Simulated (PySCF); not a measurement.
# C₃H₈BrGeN: a tour of settings, part 2 of 2

PySCF 2.14.0. Atoms count from 0. Earlier steps stand in the parts before.

## 4. Excited states and response: wB97X-D/def2-SVPD

What the job is given:

```
{"job": {"kind": "uv", "xc": "wB97X-D", "basis": "def2-SVPD", "nstates": 12, "ntriplets": 0, "tda": true, "max_iter": 3, "scf": {"max_cycle": 53}}, "charge": 0, "multiplicity": 1}
C      1.737816    -0.869209    -0.428626
C      1.607226     0.258846     0.242475
C      0.364650     0.736895     0.936484
N     -0.798276    -0.124879     0.847786
Ge    -1.916483    -0.175754    -0.572843
Br    -2.635746     1.959255    -0.815347
H      0.926706    -1.574617    -0.537273
H      2.664236    -1.147411    -0.899930
H      2.441646     0.940779     0.337704
H      0.598761     0.897229     1.997354
H      0.091147     1.715749     0.522931
H     -0.621536    -1.016371     1.288919
H     -3.079354    -1.039610    -0.158601
H     -1.381472    -0.561376    -1.943125
```

With the program's defaults for keys left out, this is: TDA wB97X-D/def2-SVPD, vertical, gas phase, core orbitals frozen in the response.

Log:

```text
final grid: 113704 points
cycle   1  E = -4824.3767322199  dE = -9.972e-01  |g| = 5.450e-01  |ddm| = 5.586e+00
cycle   2  E = -4824.3934419214  dE = -1.671e-02  |g| = 5.408e-01  |ddm| = 1.851e+00
cycle   3  E = -4824.4383475948  dE = -4.491e-02  |g| = 4.861e-02  |ddm| = 7.625e-01
cycle   4  E = -4824.4388244238  dE = -4.768e-04  |g| = 2.249e-02  |ddm| = 1.517e-01
cycle   5  E = -4824.4389518985  dE = -1.275e-04  |g| = 8.260e-03  |ddm| = 4.969e-02
cycle   6  E = -4824.4389661713  dE = -1.427e-05  |g| = 1.413e-03  |ddm| = 2.724e-02
cycle   7  E = -4824.4389669527  dE = -7.815e-07  |g| = 4.818e-04  |ddm| = 9.419e-03
cycle   8  E = -4824.4389670468  dE = -9.409e-08  |g| = 1.168e-04  |ddm| = 3.401e-03
cycle   9  E = -4824.4389670549  dE = -8.047e-09  |g| = 2.980e-05  |ddm| = 1.242e-03
cycle  10  E = -4824.4389670554  dE = -5.220e-10  |g| = 9.331e-06  |ddm| = 2.768e-04
converged SCF energy = -4824.4389670554

Static polarisability (au): isotropic 93.156, principal 80.100 93.099 106.270

Singlet excitations
state   eV       nm        f      main configurations
  1   6.1078    203.0   0.01781   H->L 0.90
  2   6.4517    192.2   0.00700   H->L+2 0.65, H->L+1 0.21
  3   6.6571    186.2   0.00787   H->L+1 0.35, H->L+3 0.28, H->L+2 0.27
  4   6.7632    183.3   0.01879   H-2->L 0.80
  5   6.9552    178.3   0.01400   H-3->L 0.80
  6   7.1828    172.6   0.04300   H->L+3 0.49, H->L+1 0.23, H->L+4 0.10
  7   7.4073    167.4   0.03508   H-1->L 0.37, H-1->L+1 0.26, H-1->L+2 0.13
  8   7.5058    165.2   0.02142   H-1->L 0.40, H-1->L+1 0.20, H-1->L+4 0.18
  9   7.7779    159.4   0.02202   H->L+7 0.25, H->L+4 0.13, H->L+9 0.10
 10   7.8870    157.2   0.03190   H-2->L+3 0.32, H-2->L+1 0.25, H-2->L+2 0.14
 11   7.9646    155.7   0.01006   H-2->L+1 0.39, H-2->L+3 0.08, H->L+4 0.08
 12   8.0489    154.0   0.09450   H-1->L+2 0.37, H->L+5 0.15
```

Run time: 46 s. Hardware: 1 thread of Intel Xeon Platinum 8259CL at 2.50GHz, shared host; peak memory 1.1 GiB.

**What went wrong.** The SCF converged, but the response equations did not within 3 iterations. Cure: allow more iterations. Numbers from the part that failed are no properties of the molecule.

## 5. NMR shieldings: OPBE/pcseg-1 in benzene

Same as in step 4 but for these lines:

```diff
@@ -1,2 +1,2 @@
-{"job": {"kind": "uv", "xc": "wB97X-D", "basis": "def2-SVPD", "nstates": 12, "ntriplets": 0, "tda": true, "max_iter": 3, "scf": {"max_cycle": 53}}, "charge": 0, "multiplicity": 1}
+{"job": {"kind": "nmr", "xc": "OPBE", "basis": "pcseg-1", "solvent": "benzene", "pop": true}, "charge": 0, "multiplicity": 1}
 C      1.737816    -0.869209    -0.428626
```

Method: GIAO OPBE/pcseg-1 NMR shielding, non-relativistic, IEF-PCM benzene.

Log:

```text
coarse grid: 55184 points
cycle   1  E = -4825.6767272986  dE = -1.254e+00  |g| = 4.965e-01  |ddm| = 3.834e+00
cycle   2  E = -4825.5799111658  dE =  9.682e-02  |g| = 7.915e-01  |ddm| = 1.483e+00
cycle   3  E = -4825.7383299011  dE = -1.584e-01  |g| = 1.444e-01  |ddm| = 9.713e-01
cycle   4  E = -4825.7431463694  dE = -4.816e-03  |g| = 3.705e-02  |ddm| = 1.932e-01
cycle   5  E = -4825.7434935917  dE = -3.472e-04  |g| = 8.198e-03  |ddm| = 5.052e-02
cycle   6  E = -4825.7435064294  dE = -1.284e-05  |g| = 5.040e-03  |ddm| = 1.309e-02
cycle   7  E = -4825.7435132078  dE = -6.778e-06  |g| = 1.264e-03  |ddm| = 5.701e-03
final grid: 113704 points
cycle   8  E = -4825.7436009196  dE =  1.528e-06  |g| = 2.754e-03  |ddm| = 4.830e-03
cycle   9  E = -4825.7435913213  dE =  9.598e-06  |g| = 6.496e-03  |ddm| = 8.465e-03
cycle  10  E = -4825.7436029892  dE = -1.167e-05  |g| = 2.708e-04  |ddm| = 6.049e-03
cycle  11  E = -4825.7436030109  dE = -2.173e-08  |g| = 4.618e-05  |ddm| = 3.405e-04
cycle  12  E = -4825.7436030115  dE = -5.311e-10  |g| = 1.192e-05  |ddm| = 6.796e-05
converged SCF energy = -4825.7436030115

GIAO shielding tensors (ppm)
atom      isotropic    diamagn.    paramagn.     s11        s22        s33       span
  0 C       84.559     256.003    -171.444    -16.971     82.731    187.916    204.887
  1 C       53.754     257.248    -203.495    -55.307     55.809    160.758    216.065
  2 C      145.252     242.824     -97.572    124.816    141.933    169.008     44.193
  3 N      234.759     323.762     -89.003    204.416    224.580    275.282     70.866
  4 Ge    1400.581    2755.971   -1355.389   1265.605   1413.800   1522.340    256.735
  5 Br    2729.759    3123.860    -394.102   2434.202   2829.797   2925.276    491.074
  6 H       26.268      33.335      -7.067     22.676     24.932     31.194      8.518
  7 H       26.262      29.391      -3.129     24.103     25.489     29.195      5.092
  8 H       25.547      31.012      -5.465     24.011     25.043     27.586      3.576
  9 H       27.906      28.525      -0.619     21.994     26.680     35.044     13.050
 10 H       27.662      29.893      -2.231     21.120     30.291     31.576     10.456
 11 H       30.991      33.991      -3.000     22.234     27.630     43.109     20.876
 12 H       26.159      27.702      -1.543     18.847     20.932     38.699     19.852
 13 H       25.235      28.362      -3.127     17.148     21.182     37.375     20.227
```

It took 29 s on 1 thread of Intel Xeon Platinum 8259CL at 2.50GHz, shared host; peak memory 0.86 GiB.

Key values: σ C1 53.8, C0 84.6, C2 145.3, N3 234.8, H8 25.55, H12 25.70 ppm (means over like atoms).

## 6. NMR shieldings: PBE0/STO-3G

Same as in step 5 but for these lines:

```diff
@@ -1,2 +1,2 @@
-{"job": {"kind": "nmr", "xc": "OPBE", "basis": "pcseg-1", "solvent": "benzene", "pop": true}, "charge": 0, "multiplicity": 1}
+{"job": {"kind": "nmr", "xc": "PBE0", "basis": "STO-3G", "pop": true, "grid": 3}, "charge": 0, "multiplicity": 1}
 C      1.737816    -0.869209    -0.428626
```

Method: GIAO PBE0/STO-3G NMR shielding, non-relativistic, gas phase.

Log:

```text
coarse grid: 55184 points
cycle   1  E = -4770.0786764924  dE = -5.169e+00  |g| = 5.489e-01  |ddm| = 4.648e+00
cycle   2  E = -4770.1656952187  dE = -8.702e-02  |g| = 3.490e-01  |ddm| = 1.612e+00
cycle   3  E = -4770.2031944838  dE = -3.750e-02  |g| = 9.366e-02  |ddm| = 6.416e-01
cycle   4  E = -4770.2058944542  dE = -2.700e-03  |g| = 1.847e-02  |ddm| = 1.557e-01
cycle   5  E = -4770.2059630504  dE = -6.860e-05  |g| = 1.235e-02  |ddm| = 3.704e-02
cycle   6  E = -4770.2060100499  dE = -4.700e-05  |g| = 1.104e-03  |ddm| = 1.577e-02
cycle   7  E = -4770.2060105055  dE = -4.556e-07  |g| = 2.671e-04  |ddm| = 2.502e-03
final grid: 175784 points
cycle   8  E = -4770.2060124167  dE = -1.862e-08  |g| = 2.075e-04  |ddm| = 9.944e-04
cycle   9  E = -4770.2060124114  dE =  5.292e-09  |g| = 2.605e-04  |ddm| = 7.142e-04
cycle  10  E = -4770.2060124328  dE = -2.142e-08  |g| = 5.197e-05  |ddm| = 3.680e-04
cycle  11  E = -4770.2060124337  dE = -8.567e-10  |g| = 2.950e-06  |ddm| = 7.466e-05
converged SCF energy = -4770.2060124337

GIAO shielding tensors (ppm)
atom      isotropic    diamagn.    paramagn.     s11        s22        s33       span
  0 C      136.495     254.036    -117.541     47.702    140.115    221.667    173.966
  1 C      122.502     252.070    -129.568     33.859    122.083    211.564    177.705
  2 C      191.435     244.494     -53.059    175.152    185.839    213.314     38.162
  3 N      339.574     309.203      30.371    288.953    306.262    423.509    134.556
  4 Ge    2053.737    2730.861    -677.124   1895.697   2051.608   2213.906    318.209
  5 Br    3276.221    3098.045     178.176   3011.121   3352.137   3465.405    454.284
  6 H       28.470      34.319      -5.849     24.970     27.023     33.418      8.448
  7 H       27.900      30.513      -2.613     25.616     26.450     31.632      6.016
  8 H       27.361      30.624      -3.263     24.838     28.051     29.194      4.356
  9 H       30.471      30.012       0.459     24.507     27.355     39.552     15.045
 10 H       30.760      31.831      -1.071     22.570     32.803     36.906     14.335
 11 H       34.888      32.816       2.072     22.768     31.545     50.351     27.584
 12 H       30.408      30.902      -0.494     23.893     25.244     42.087     18.194
 13 H       30.629      32.306      -1.676     24.042     26.603     41.242     17.199
```

It took 22 s on 1 thread of Intel Xeon Platinum 8259CL at 2.50GHz, shared host; peak memory 0.53 GiB.

This run: δ C1 113.7, C0 99.7, C2 44.7, N3 -43.1, H8 5.66, H7 5.12 ppm.

## 7. Side by side: NMR shifts

Isotropic shieldings (ppm) of some atoms, chosen among heavy atoms and hydrogens apart, means over like atoms, with basis size and wall time:

| run | C1 | C0 | H12 | H11 | N3 | Ge4 | Br5 | functions | time |
| --- | --- | --- | --- | --- | --- | --- | --- | --- | --- |
| CAM-B3LYP/aug-cc-pVDZ | 54.7 | 87.0 | 25.82 | 31.27 | 237.3 | 1544 | 2770 | 236 | 91 s |
| OPBE/pcseg-1 in benzene | 53.8 | 84.6 | 25.70 | 30.99 | 234.8 | 1401 | 2730 | 150 | 29 s |
| PBE0/STO-3G | 122.5 | 136.5 | 30.52 | 34.89 | 339.6 | 2054 | 3276 | 64 | 22 s |

## 8. What came out

What follows sums up all 2 parts.

```
                                                                      quantity                                            value
                                              lowest singlet (B97-D/def2-SVPD)                      4.80 eV (258 nm), f = 0.010
                                      brightest single state of those computed                      state 5, 5.82 eV, f = 0.035
                                                                lowest triplet                                          4.63 eV
    potential on the surface of density 0.002 e/bohr³, 1st and 99th percentile                               -0.79 V and 1.61 V
                                ¹³C shifts against TMS (CAM-B3LYP/aug-cc-pVDZ)                           142.0, 109.7, 45.3 ppm
¹H shifts against TMS (CAM-B3LYP/aug-cc-pVDZ, means over atoms taken as alike)           6.60, 6.13, 5.57, 5.50, 3.96, 0.68 ppm
                                ¹⁵N shifts against NH3 (CAM-B3LYP/aug-cc-pVDZ)                                         34.4 ppm
                                  shieldings of Ge, Br (CAM-B3LYP/aug-cc-pVDZ)                       Ge4 1543.5, Br5 2770.2 ppm
                           range of the shielding of Ge4 (minimal bases aside)                                 1401 to 1544 ppm
                                                 property runs in this session  5, of which 1 failed and 1 gave unsound results
```

**Reading.** Single values in the summary come from the first sound run of each kind (B97-D/def2-SVPD; CAM-B3LYP/aug-cc-pVDZ), which need not be the best level. The first singlet state (HOMO→LUMO 0.99) lies at 4.80 eV and is weak; of the 6 states computed, the strongest absorption comes from state 5 at 5.82 eV. The lowest triplet lies 0.18 eV below the lowest singlet (triplets in Tamm-Dancoff, singlets in full TDDFT). At B97-D/def2-SVPD, states above −ε(HOMO) (5.79 eV) lie where TDDFT describes them poorly and they hang on the basis; the brightest is among them. The lowest singlet moves an electron between orbitals on different atoms, a charge-transfer state, which B97-D without long-range exact exchange places too low; its energy and rank are unsure. At B97-D/def2-SVPD, counted by nearest atom on the grid, the HOMO lies on N3 61 %; H11, H13 about 7 % each, the LUMO on Br5 30 %; Ge4 24 %. At CAM-B3LYP/aug-cc-pVDZ: The widest tensor belongs to Br5: span 487 ppm, with a paramagnetic part of -351 ppm. Leaving out the minimal-basis runs, which are unusable for shieldings: In ppm, Ge4 moves most: its shielding spreads over 143 ppm, from 1401 (OPBE/pcseg-1 in benzene) to 1544 (CAM-B3LYP/aug-cc-pVDZ). Spin-orbit coupling is left out, which matters for shieldings and couplings at and beside the heavy atoms.
